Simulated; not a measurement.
# CH4GeOS: rigid scan of one bond length, by script

How does the energy of CH4GeOS change as one bond is stretched? A script is to give a rigid scan of one bond length; the system is CH4GeOS. SMILES: C[O][Ge][SH].

Program: an electronic-structure code through its Python package. Level of theory: Hartree-Fock/def2-SVP. These are calculated values, not measurements.

## (1) The system

Bond lengths: C1–O2 1.395 Å, O2–Ge3 1.777 Å, Ge3–S4 2.302 Å, C1–H5 1.075 Å, C1–H6 1.180 Å, C1–H7 1.124 Å, S4–H8 1.427 Å. Angles: C1–O2–Ge3 105.7°, O2–C1–H5 114.6°, O2–C1–H6 106.4°, O2–C1–H7 112.4°, H5–C1–H6 105.9°, H5–C1–H7 113.1°, H6–C1–H7 103.2°, O2–Ge3–S4 109.7°, Ge3–S4–H8 89.1°.

The script holds or builds the structure itself.

## (2) Script

The input, scan_ch4geos.py:

```python
"""Stretching a bond of CH4GeOS, the rest held rigid."""

import logging
import sys
import warnings

import dft as az
import numpy as np

logging.basicConfig(stream=sys.stdout, format="%(levelname)s %(message)s")
logger = logging.getLogger("calc")
logger.setLevel(logging.INFO)

warnings.simplefilter("ignore", az.DeckWarning)

geometry_ang = [
    ("C", (-0.3518, 1.138, 0.0672)),
    ("O", (-1.0672, -0.0452, -0.115)),
    ("Ge", (-0.2948, -1.2433, 0.9453)),
    ("S", (1.6296, -2.0285, -0.0443)),
    ("H", (0.6684, 1.1017, -0.2709)),
    ("H", (-0.8843, 1.9549, -0.5976)),
    ("H", (-0.4564, 1.5457, 1.109)),
    ("H", (0.8487, -2.4805, -1.1494)),
]
mol = az.Crystal.molecule()
for symbol, xyz in geometry_ang:
    mol = mol.atom(symbol, xyz)

symbols = [site.symbol for site in mol.cartesian_sites]
start = np.array([site.position_ang for site in mol.cartesian_sites])
axis = (start[2] - start[1]) / np.linalg.norm(start[2] - start[1])
moving = [2, 3, 7]
lengths, energies = [1.563, 1.634, 1.706, 1.777, 1.848, 1.919, 1.99, 2.096], []
for length in lengths:
    xyz = start.copy()
    xyz[moving] += (length - np.linalg.norm(start[2] - start[1])) * axis
    point = az.Crystal.molecule()
    for symbol, place in zip(symbols, xyz):
        point = point.atom(symbol, place.tolist())
    model = (
        point.calculation()
        .basis(gaussian="def2-SVP")
        .functional("hf")
    )
    rep = model.run(threads=1, backend="cpu").report
    energies.append(rep["free_energy_ev"])
    logger.info(f"r = {length:6.3f} A  E = {energies[-1]:.5f} eV  <S^2> = {abs(rep['mean_field']['state']['spin_squared']):.3f}")

# quartic fit about the minimum
fit = np.polynomial.Polynomial.fit(lengths, np.array(energies) - min(energies), 4).convert()
roots = [r.real for r in fit.deriv().roots() if abs(r.imag) < 1e-9 and fit.deriv(2)(r.real) > 0]
r_e = min(roots, key=lambda r: abs(r - lengths[int(np.argmin(energies))]))
logger.info(f"minimum of the fit at {r_e:.4f} A, force constant {fit.deriv(2)(r_e):.2f} eV/A^2")
```

## (3) Launch

Command:

```bash
$ python scan_ch4geos.py
```

Log:

```text
INFO r =  1.563 A  E = -70407.58640 eV  <S^2> = 0.000
INFO r =  1.634 A  E = -70408.19314 eV  <S^2> = 0.000
INFO r =  1.706 A  E = -70408.52135 eV  <S^2> = 0.000
INFO r =  1.777 A  E = -70408.64697 eV  <S^2> = 0.000
INFO r =  1.848 A  E = -70408.63583 eV  <S^2> = 0.000
INFO r =  1.919 A  E = -70408.53020 eV  <S^2> = 0.000
INFO r =  1.990 A  E = -70408.36025 eV  <S^2> = 0.000
INFO r =  2.096 A  E = -70408.03217 eV  <S^2> = 0.000
INFO minimum of the fit at 1.8031 A, force constant 23.60 eV/A^2
```

It took 16 s on 1 thread of Arm Neoverse V1, shared host; peak memory 0.25 GiB.

## (4) What each run gave

One row for each of the 8 runs:

| run | distance (Å) | energy from run 4 (eV) | SCF cycles | CPU time (s) |
| --- | --- | --- | --- | --- |
| 1 | 1.56 | 1.0606 | 11 | 2.2 |
| 2 | 1.63 | 0.4538 | 11 | 2.3 |
| 3 | 1.71 | 0.1256 | 11 | 1.8 |
| 4 | 1.78 | 0.0000 | 12 | 1.8 |
| 5 | 1.85 | 0.0111 | 12 | 1.9 |
| 6 | 1.92 | 0.1168 | 12 | 1.8 |
| 7 | 1.99 | 0.2867 | 12 | 2.1 |
| 8 | 2.10 | 0.6148 | 12 | 1.7 |

## (5) Results

| quantity | value |
| --- | --- |
| bond length at the fit's minimum | 1.8031 Å |
| runs compared | 8 |
| range of energy | 1.061 eV |
| lowest point, distance (Å) | 1.78 |

What this shows: The curve has its lowest point inside the range, at 1.78. The ends stand 1.06 and 0.615 eV above it. Notes:
- The rest of the molecule is held rigid at a force-field or estimated start geometry, and the basis set is modest; single-reference methods fail as a bond breaks.
- The orbitals are restricted, so S² is zero by construction.
